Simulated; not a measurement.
**One shape, several levels: triplet GeHSCl2F**

We compute a comparison of 6 runs (U-r2SCAN/cc-pVDZ, UBLYP/cc-pVDZ, UPBE/cc-pVDZ, UPBE0/cc-pVDZ, UB3LYP/6-31G*) of triplet GeHSCl2F. 

The results are computed with an electronic-structure code.

72 further runs of the same task are left out: 72 set aside as unsound or not needed. Runs told in other sessions of the task aren't counted.

**1. The system as given**

The species is GeHSCl2F (6 atoms), meant as a triplet with charge 0. SMILES of the parent species: `[F][Ge]([SH])([Cl])[Cl]`. Geometry: relaxed at PBE0-D4/def2-TZVP. This is one conformer, not always the lowest. That shape belongs to the parent species and isn't relaxed for this state.

Bond lengths: F1–Ge2 1.720 Å, Ge2–S3 2.181 Å, Ge2–Cl4 2.115 Å, Ge2–Cl5 2.121 Å, S3–H6 1.346 Å. Angles: F1–Ge2–S3 111.1°, F1–Ge2–Cl4 107.1°, F1–Ge2–Cl5 104.8°, S3–Ge2–Cl4 109.1°, S3–Ge2–Cl5 113.6°, Cl4–Ge2–Cl5 110.9°, Ge2–S3–H6 92.1°.

**2. A single-point energy at U-r2SCAN/cc-pVDZ (run 1)**

job.yaml reads:

```yaml
crystal:
  periodic: [false, false, false]
  atoms:
    - symbol: F
      position_ang: [1.026900, -1.407000, -0.691200]
    - symbol: Ge
      position_ang: [-0.148100, -0.195600, -0.359900]
    - symbol: S
      position_ang: [-0.244400, 0.240000, 1.774800]
    - symbol: Cl
      position_ang: [-2.016500, -0.953000, -0.997700]
    - symbol: Cl
      position_ang: [0.438900, 1.465300, -1.540500]
    - symbol: H
      position_ang: [0.985300, 0.786300, 1.768500]
basis:
  gaussian:
    orbitals: cc-pVDZ
magnetization:
  spin_polarized: true
  initial_magnetization: 2
hamiltonian:
  xc: r2scan
accuracy: high
output: {orbitals: {seedname: orbitals}}
```

On the command line:

```bash
dft run job.yaml --threads 1 --pin off --max-ram 2610MiB --events-out events.jsonl --progress --plain --runs-dir runs
```

The log of the run:

```text
Warning: RAYON_NUM_THREADS=1 ignored (pool sized by the plan → 1); use --threads N
Functional definition: r2SCAN
  name "r2SCAN"
  parameter k0 = 0.174
  parameter k1 = 0.065
  parameter a1 = 4.9479
  exchange = r2scan_x(k0 = k0, k1 = k1, a1 = a1)
  correlation = r2scan_c
2231 factors; integrals over basis functions are off by at most 4.4e-9 eV
mean field evaluation 1: about -95124.0282 eV, gradient 2.7e1 eV
mean field evaluation 2: about -95082.3167 eV, gradient 9.7e1 eV
mean field evaluation 4: about -95125.6368 eV, gradient 1.3e1 eV
mean field evaluation 8: about -95127.0161 eV, gradient 6.5e-1 eV
mean field evaluation 16: about -95127.0170 eV, gradient 4.4e-3 eV
mean field evaluation 32: about -95127.0170 eV, gradient 1.4e-7 eV
mean field evaluation 64: about -95126.3327 eV, gradient 2.7e0 eV
mean field -95127.01704551 eV, -3495.8533970146 hartree, gradient 2.8e-8 eV, S^2 2.005698; 8 other end points of the search recorded, 0 dependent functions left out
reference -95127.01704710 eV, -3495.8533970728 hartree; 47, 45 occupied and 53, 55 virtual orbitals, 2231 factors
Total energy: -95127.01704710 eV, -3495.8533970728 hartree
```

Run time: 1.8 min. Hardware: 1 thread of Arm Neoverse V2, shared host; peak memory 0.56 GiB.

**3. The energy at UBLYP/cc-pVDZ (run 2)**

run.yaml reads:

```yaml
crystal:
  periodic: [false, false, false]
  atoms:
    - {symbol: F, position_ang: [1.026900, -1.407000, -0.691200]}
    - {symbol: Ge, position_ang: [-0.148100, -0.195600, -0.359900]}
    - {symbol: S, position_ang: [-0.244400, 0.240000, 1.774800]}
    - {symbol: Cl, position_ang: [-2.016500, -0.953000, -0.997700]}
    - {symbol: Cl, position_ang: [0.438900, 1.465300, -1.540500]}
    - {symbol: H, position_ang: [0.985300, 0.786300, 1.768500]}
basis:
  gaussian:
    orbitals: cc-pVDZ
magnetization:
  spin_polarized: true
  initial_magnetization: 2
hamiltonian:
  xc: {name: BLYP}
accuracy: high
output: {orbitals: {seedname: orbitals}}
```

On the command line:

```bash
dft run run.yaml --threads 1 --pin off --max-ram 2610MiB --events-out events.jsonl --progress --plain --runs-dir runs
```

The log of the run, cut to the lines that bear on the results:

```text
Warning: RAYON_NUM_THREADS=1 ignored (pool sized by the plan → 1); use --threads N
Functional definition: BLYP
  name "BLYP"
[...]
2231 factors; integrals over basis functions are off by at most 4.4e-9 eV
[...]
mean field -95131.67951837 eV, -3496.0247397318 hartree, gradient 2.8e-8 eV, S^2 2.002154; 10 other end points of the search recorded, 0 dependent functions left out
reference -95131.67957337 eV, -3496.0247417528 hartree; 47, 45 occupied and 53, 55 virtual orbitals, 2231 factors
Total energy: -95131.67957337 eV, -3496.0247417528 hartree
```

Wall time 49 s (1 thread of Arm Neoverse V2, shared host); peak memory 0.38 GiB.

**4. A single-point energy at UPBE/cc-pVDZ (run 3)**

Edit job.yaml of step 2 so:

```diff
@@ -18,2 +18,6 @@
     orbitals: cc-pVDZ
+hamiltonian:
+  xc: pbe
+output: {orbitals: {seedname: orbitals}}
+accuracy: high
 magnetization:
@@ -21,5 +25 @@
   initial_magnetization: 2
-hamiltonian:
-  xc: r2scan
-accuracy: high
-output: {orbitals: {seedname: orbitals}}
```

On the command line:

```bash
dft run job.yaml --threads 1 --pin off --max-ram 2610MiB --events-out events.jsonl --progress --plain --runs-dir runs
```

The log of the run, cut to the lines that bear on the results:

```text
Warning: RAYON_NUM_THREADS=1 ignored (pool sized by the plan → 1); use --threads N
Functional definition: PBE
  name "PBE"
[...]
2231 factors; integrals over basis functions are off by at most 4.4e-9 eV
[...]
mean field -95104.81610682 eV, -3495.0375275660 hartree, gradient 1.7e-8 eV, S^2 2.002277; 8 other end points of the search recorded, 0 dependent functions left out
reference -95104.81610996 eV, -3495.0375276813 hartree; 47, 45 occupied and 53, 55 virtual orbitals, 2231 factors
Total energy: -95104.81610996 eV, -3495.0375276813 hartree
```

Run time: 46 s. Hardware: 1 thread of Arm Neoverse V2, shared host; peak memory 0.39 GiB.

Runs 4 to 5 aren't shown in full; the table further down has their settings and results.

**5. The energy at UB3LYP/6-31G(d) (Cartesian functions) (run 6)**

molecule.yaml reads:

```yaml
crystal:
  periodic: [false, false, false]
  atoms:
    - {symbol: F, position_ang: [1.026900, -1.407000, -0.691200]}
    - {symbol: Ge, position_ang: [-0.148100, -0.195600, -0.359900]}
    - {symbol: S, position_ang: [-0.244400, 0.240000, 1.774800]}
    - {symbol: Cl, position_ang: [-2.016500, -0.953000, -0.997700]}
    - {symbol: Cl, position_ang: [0.438900, 1.465300, -1.540500]}
    - {symbol: H, position_ang: [0.985300, 0.786300, 1.768500]}
basis:
  gaussian:
    orbitals: "6-31G*"
magnetization:
  spin_polarized: true
  initial_magnetization: 2
hamiltonian:
  xc: {name: B3LYP}
accuracy: high
output: {orbitals: {seedname: orbitals}}
```

On the command line:

```bash
dft run molecule.yaml --threads 1 --pin off --max-ram 2610MiB --events-out events.jsonl --progress --plain --runs-dir runs
```

The log of the run:

```text
Warning: RAYON_NUM_THREADS=1 ignored (pool sized by the plan → 1); use --threads N
Functional definition: B3LYP
  name "B3LYP"
  parameter a0 = 0.2
  parameter ax = 0.72
  parameter ac = 0.81
  exchange = (1 - a0 - ax)*slater_x + ax*b88_x + a0*exact_x
  correlation = (1 - ac)*vwn_rpa_c + ac*lyp_c
2119 factors; integrals over basis functions are off by at most 7.3e-9 eV
mean field evaluation 1: about -95120.9803 eV, gradient 2.8e1 eV
mean field evaluation 2: about -95091.4049 eV, gradient 8.5e1 eV
mean field evaluation 4: about -95124.1541 eV, gradient 4.3e0 eV
mean field evaluation 8: about -95124.3694 eV, gradient 4.0e-1 eV
mean field evaluation 16: about -95124.3709 eV, gradient 3.7e-3 eV
mean field evaluation 32: about -95124.3709 eV, gradient 2.0e-6 eV
mean field evaluation 64: about -95124.0112 eV, gradient 1.5e0 eV
mean field -95124.37091723 eV, -3495.7561535939 hartree, gradient 6.8e-8 eV, S^2 2.005044; 8 other end points of the search recorded, 0 dependent functions left out
reference -95124.37095779 eV, -3495.7561550844 hartree; 47, 45 occupied and 62, 64 virtual orbitals, 2119 factors
Total energy: -95124.37095779 eV, -3495.7561550844 hartree
```

Run time: 57 s. Hardware: 1 thread of Arm Neoverse V2, shared host; peak memory 0.71 GiB.

**6. The series**

| run | level | Cartesian functions | energy (Eh) | HOMO energy (eV) | ⟨S²⟩ | wall time |
| --- | --- | --- | --- | --- | --- | --- |
| 1 | U-r2SCAN/cc-pVDZ | no | -3495.853397 | -2.82 | 2.006 | 1.8 min |
| 2 | UBLYP/cc-pVDZ | no | -3496.024742 | -2.44 | 2.002 | 49 s |
| 3 | UPBE/cc-pVDZ | no | -3495.037528 | -2.60 | 2.002 | 46 s |
| 4 | UPBE0/cc-pVDZ | no | -3495.189466 | -3.57 | 2.006 | 59 s |
| 5 | UB3LYP/6-31G* (spherical functions) | no | -3495.739587 | -3.54 | 2.005 | 51 s |
| 6 | UB3LYP/6-31G* (Cartesian functions) | yes | -3495.756155 | -3.56 | 2.005 | 57 s |

**7. Results**

```
                                 quantity           value
                      run 6: total energy  -3495.75616 Eh
run 6: HOMO energy (highest over α and β)        -3.56 eV
                              run 6: ⟨S²⟩           2.005
```

What this shows: Totals of different functionals can't be ranked against each other. All runs together took 6.2 min, the longest 1.8 min.
